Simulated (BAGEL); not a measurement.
**C2H3AlF2 (SMILES C=[CH][Al]([F])[F]): a chain of runs**

Wanted: a single-point energy (HF/6-31G*), then the energy (NEVPT2(2,2)/6-31G*), then a single-point energy (CASPT2(2,2)/6-31G*) of C2H3AlF2. 

Program for the calculation: BAGEL 1.2.2.

1 further run of the same task is left out (set aside as unsound or not needed).

## 1. The molecule

The species is C2H3AlF2 (8 atoms), meant as a singlet with charge 0. SMILES: `C=[CH][Al]([F])[F]`. The C1–H7 distance was set to 2.502 Å, away from the relaxed value. At this shape a bond of the SMILES string is far longer than usual.

Bond lengths: C1–C2 1.335 Å, C2–Al3 1.916 Å, Al3–F4 1.642 Å, Al3–F5 1.643 Å, C1–H6 1.087 Å, C2–H8 1.089 Å. Angles: C1–C2–Al3 120.5°, C2–Al3–F4 122.8°, C2–Al3–F5 119.7°, F4–Al3–F5 117.5°, C1–C2–H8 117.7°, Al3–C2–H8 121.8°, C2–C1–H6 122.1°.

## 2. A single-point energy at HF/6-31G(d) (density fitting with svp-jkfit, spherical functions) (run 1)

Contents of calc.json:

```json
{ "bagel" : [

{
  "title" : "molecule",
  "basis" : "6-31gs.json",
  "df_basis" : "svp-jkfit",
  "angstrom" : true,
  "geometry" : [
    { "atom" : "C", "xyz" : [    0.381211,    0.573424,    0.031872 ] },
    { "atom" : "C", "xyz" : [   -0.292289,    0.002724,   -0.969328 ] },
    { "atom" : "Al", "xyz" : [   -0.344689,    0.823524,   -2.699828 ] },
    { "atom" : "F", "xyz" : [   -1.154589,    0.170224,   -3.969728 ] },
    { "atom" : "F", "xyz" : [    0.445511,    2.241924,   -2.952228 ] },
    { "atom" : "H", "xyz" : [    0.917211,    1.510824,   -0.093528 ] },
    { "atom" : "H", "xyz" : [    0.494600,   -0.438800,    2.317600 ] },
    { "atom" : "H", "xyz" : [   -0.803489,   -0.936076,   -0.763828 ] }
  ]
},
{ "title" : "hf" },
{ "title" : "print", "file" : "orbitals.molden", "orbitals" : true }

]}
```

The basis set 6-31G* is read from a file made from the Basis Set Exchange's data (not shown).

Run with:

```console
$ BAGEL_NUM_THREADS=1 BAGEL calc.json > calc.out
```

Standard output:

```text
* using 1 threads per process

  ===============================================================
  ===============================================================

  *** Geometry ***

  { "atom" : "C", "xyz" : [      0.720384,      1.083614,      0.060229 ] },
  { "atom" : "C", "xyz" : [     -0.552346,      0.005148,     -1.831764 ] },
  { "atom" : "Al", "xyz" : [     -0.651368,      1.556235,     -5.101936 ] },
  { "atom" : "F", "xyz" : [     -2.181857,      0.321677,     -7.501699 ] },
  { "atom" : "F", "xyz" : [      0.841894,      4.236622,     -5.578902 ] },
  { "atom" : "H", "xyz" : [      1.733278,      2.855044,     -0.176742 ] },
  { "atom" : "H", "xyz" : [      0.934659,     -0.829212,      4.379629 ] },
  { "atom" : "H", "xyz" : [     -1.518374,     -1.768927,     -1.443426 ] },

  Number of auxiliary basis functions:      486

  Since a DF basis is specified, we compute 2- and 3-index integrals:
    o Being stored without compression. Storage requirement is 0.025 GB

  Number of basis functions:       80
  Number of electrons      :       46

    * METHOD: MOLECULE                             0.25

  *** RHF ***

  === Nuclear Repulsion ===
   198.9358583346

      * DIIS with orbital gradients will be used.

  === RHF iteration (6-31gs.json) ===
      0       -517.86054641          0.02342094           0.07
      1       -518.05996528          0.01507014           0.07
      2       -518.16535257          0.00170043           0.07
      3       -518.16801632          0.00085706           0.07
      4       -518.16846603          0.00028625           0.07
      5       -518.16857543          0.00011347           0.07
      6       -518.16858851          0.00006471           0.07
      7       -518.16859315          0.00001804           0.07
      8       -518.16859358          0.00000481           0.07
      9       -518.16859360          0.00000182           0.07
     10       -518.16859360          0.00000070           0.07
     11       -518.16859360          0.00000028           0.07
     12       -518.16859360          0.00000009           0.07
     13       -518.16859360          0.00000004           0.07
     14       -518.16859360          0.00000001           0.07
     15       -518.16859360          0.00000000           0.07
    * SCF iteration converged.

    * Permanent dipole moment:
           (    0.062207,     0.056667,     0.085001) a.u.

    * METHOD: HF                                   1.27

    * METHOD: PRINT                                0.02

  ===============================================================
```

Run time: 1.7 s. Hardware: 1 thread of Arm Neoverse V1, shared host; peak memory 0.15 GiB.

## 3. A single-point energy at NEVPT2(2,2)/6-31G(d) (density fitting with svp-jkfit, spherical functions) (run 2)

Contents of nevpt2.json:

```json
{ "bagel": [

{
  "title": "molecule",
  "basis": "6-31gs.json",
  "df_basis": "svp-jkfit",
  "angstrom": true,
  "geometry": [
    { "atom": "C", "xyz": [       0.381211,       0.573424,       0.031872 ] },
    { "atom": "C", "xyz": [      -0.292289,       0.002724,      -0.969328 ] },
    { "atom": "Al", "xyz": [      -0.344689,       0.823524,      -2.699828 ] },
    { "atom": "F", "xyz": [      -1.154589,       0.170224,      -3.969728 ] },
    { "atom": "F", "xyz": [       0.445511,       2.241924,      -2.952228 ] },
    { "atom": "H", "xyz": [       0.917211,       1.510824,      -0.093528 ] },
    { "atom": "H", "xyz": [       0.494600,      -0.438800,       2.317600 ] },
    { "atom": "H", "xyz": [      -0.803489,      -0.936076,      -0.763828 ] }
  ]
},

{ "title": "hf" },

{ "title": "nevpt2", "nstate": 1, "nact": 2, "nclosed": 22, "active": [23, 24], "maxiter": 200, "natocc": true, "ncore": 9 },

{ "title": "print", "file": "orbitals.molden", "orbitals": true }

]}
```

The basis set 6-31G* is read from a file made from the Basis Set Exchange's data (not shown).

Run with:

```console
$ BAGEL_NUM_THREADS=1 BAGEL nevpt2.json > nevpt2.out
```

Standard output:

```text
* using 1 threads per process

  ===============================================================
  ===============================================================

  *** Geometry ***

  { "atom" : "C", "xyz" : [      0.720384,      1.083614,      0.060229 ] },
  { "atom" : "C", "xyz" : [     -0.552346,      0.005148,     -1.831764 ] },
  { "atom" : "Al", "xyz" : [     -0.651368,      1.556235,     -5.101936 ] },
[... 4 lines of this table left out ...]
  { "atom" : "H", "xyz" : [     -1.518374,     -1.768927,     -1.443426 ] },

  Number of auxiliary basis functions:      486

  Since a DF basis is specified, we compute 2- and 3-index integrals:
    o Being stored without compression. Storage requirement is 0.025 GB

[... 18 lines left out ...]
    * SCF iteration converged.
[... 1 line left out ...]
    * Permanent dipole moment:
[... 28 lines left out ...]
    * Second-order optimization converged. *

     guess   0:   closed 1.                   open ..

  === FCI iteration ===

      0  0      -518.15767618     9.32e-02      0.00
      1  0      -518.26148706     1.10e-02      0.00
      2  0 *    -518.26271677     2.82e-16      0.00

     * ci vector, state   0, <S^2> = 0.0000
       2.     0.8709579475
       .2    -0.4913575619

  === DF-NEVPT2 calculation ===

    * 3-index integral transformation done
    * assembly done

      NEVPT2 correlation energy:   -0.6243533687      0.17

          (+0)     -0.5775985933
          (+0)'    -0.0081915355
          (+1)     -0.0122402811
          (+1)'    -0.0000000000
          (+2)     -0.0001813004
          (-1)     -0.0257689898
          (-1)'     0.0000000000
          (-2)     -0.0003726685

      NEVPT2 total energy:       -518.8870701384

    * METHOD: NEVPT2                               3.78

    * METHOD: PRINT                                0.02

  ===============================================================
```

Run time: 5.7 s. Hardware: 1 thread of Arm Neoverse V1, shared host; peak memory 0.15 GiB.

## 4. The energy at CASPT2(2,2)/6-31G(d) (density fitting with svp-jkfit, spherical functions) (run 3)

Contents of caspt2.json:

```json
{ "bagel" : [

{
  "title" : "molecule",
  "basis" : "6-31gs.json",
  "df_basis" : "svp-jkfit",
  "angstrom" : "true",
  "geometry" : [
    { "atom" : "C", "xyz" : [    0.381211,    0.573424,    0.031872 ] },
    { "atom" : "C", "xyz" : [   -0.292289,    0.002724,   -0.969328 ] },
    { "atom" : "Al", "xyz" : [   -0.344689,    0.823524,   -2.699828 ] },
    { "atom" : "F", "xyz" : [   -1.154589,    0.170224,   -3.969728 ] },
    { "atom" : "F", "xyz" : [    0.445511,    2.241924,   -2.952228 ] },
    { "atom" : "H", "xyz" : [    0.917211,    1.510824,   -0.093528 ] },
    { "atom" : "H", "xyz" : [    0.494600,   -0.438800,    2.317600 ] },
    { "atom" : "H", "xyz" : [   -0.803489,   -0.936076,   -0.763828 ] }
  ]
},
{ "title" : "hf", "charge" : 0 },
{ "title" : "casscf", "nstate" : 1, "nact" : 2, "nclosed" : 22, "charge" : 0, "active" : [23, 24], "maxiter" : 200, "natocc" : "true" },
{ "title" : "print", "file" : "orbitals.molden", "orbitals" : "true" },
{ "title" : "smith", "method" : "caspt2", "ms" : "true", "xms" : "true", "sssr" : "true", "shift" : 0.2, "shift_imag" : "true", "ncore" : 9 }

]}
```

The basis set 6-31G* is read from a file made from the Basis Set Exchange's data (not shown).

Run with:

```console
$ BAGEL_NUM_THREADS=1 BAGEL caspt2.json > caspt2.out
```

Standard output:

```text
* using 1 threads per process

  ===============================================================
  ===============================================================

  *** Geometry ***

  { "atom" : "C", "xyz" : [      0.720384,      1.083614,      0.060229 ] },
  { "atom" : "C", "xyz" : [     -0.552346,      0.005148,     -1.831764 ] },
  { "atom" : "Al", "xyz" : [     -0.651368,      1.556235,     -5.101936 ] },
[... 4 lines of this table left out ...]
  { "atom" : "H", "xyz" : [     -1.518374,     -1.768927,     -1.443426 ] },

  Number of auxiliary basis functions:      486

  Since a DF basis is specified, we compute 2- and 3-index integrals:
    o Being stored without compression. Storage requirement is 0.025 GB

[... 18 lines left out ...]
    * SCF iteration converged.
[... 1 line left out ...]
    * Permanent dipole moment:
[... 27 lines left out ...]
    * Second-order optimization converged. *
[... 9 lines left out ...]
     * ci vector, state   0, <S^2> = 0.0000
[... 16 lines left out ...]
    * Zeroth order energy : state  0       -0.4518827988
[... 4 lines left out ...]
       #      aibj      arbs      arbi      airj      risj      airs      arst      rist         Etot      error   time
[... 2 lines left out ...]
       0  -0.57550  -0.00049  -0.02799  -0.01381  -0.00030  -0.00833  -0.00000  -0.00000   -0.6264285  0.0005879   0.10
       1  -0.57554  -0.00049  -0.02803  -0.01386  -0.00032  -0.00842  -0.00000  -0.00000   -0.6266556  0.0000727   0.09
       2  -0.57554  -0.00049  -0.02803  -0.01386  -0.00032  -0.00842  -0.00000  -0.00000   -0.6266593  0.0000101   0.09
       3  -0.57554  -0.00049  -0.02803  -0.01386  -0.00032  -0.00842  -0.00000  -0.00000   -0.6266594  0.0000015   0.09
       4  -0.57554  -0.00049  -0.02803  -0.01386  -0.00032  -0.00842   0.00000  -0.00000   -0.6266594  0.0000002   0.09

      ------------------------------------------------------------------------------------------------------------------

    * CASPT2 energy : state  0     -518.8924772937
        w/o shift correction       -518.8893761726
        reference weight              0.8396571181

    * METHOD: SMITH                                0.70

  ===============================================================
```

Run time: 6 s. Hardware: 1 thread of Arm Neoverse V1, shared host; peak memory 0.18 GiB.

## 5. Summary of results

| quantity | value |
| --- | --- |
| run 1, HF/6-31G*: total energy | -518.16859 Eh |
| run 1, HF/6-31G*: dipole moment | 0.30 D |
| run 1, HF/6-31G*: HOMO energy | -8.83 eV |
| run 1, HF/6-31G*: LUMO energy | -0.21 eV |
| run 1, HF/6-31G*: HOMO–LUMO gap | 8.62 eV |
| run 2, NEVPT2(2,2)/6-31G*: total energy | -518.88707 Eh |
| run 3, CASPT2(2,2)/6-31G*: total energy | -518.89248 Eh |
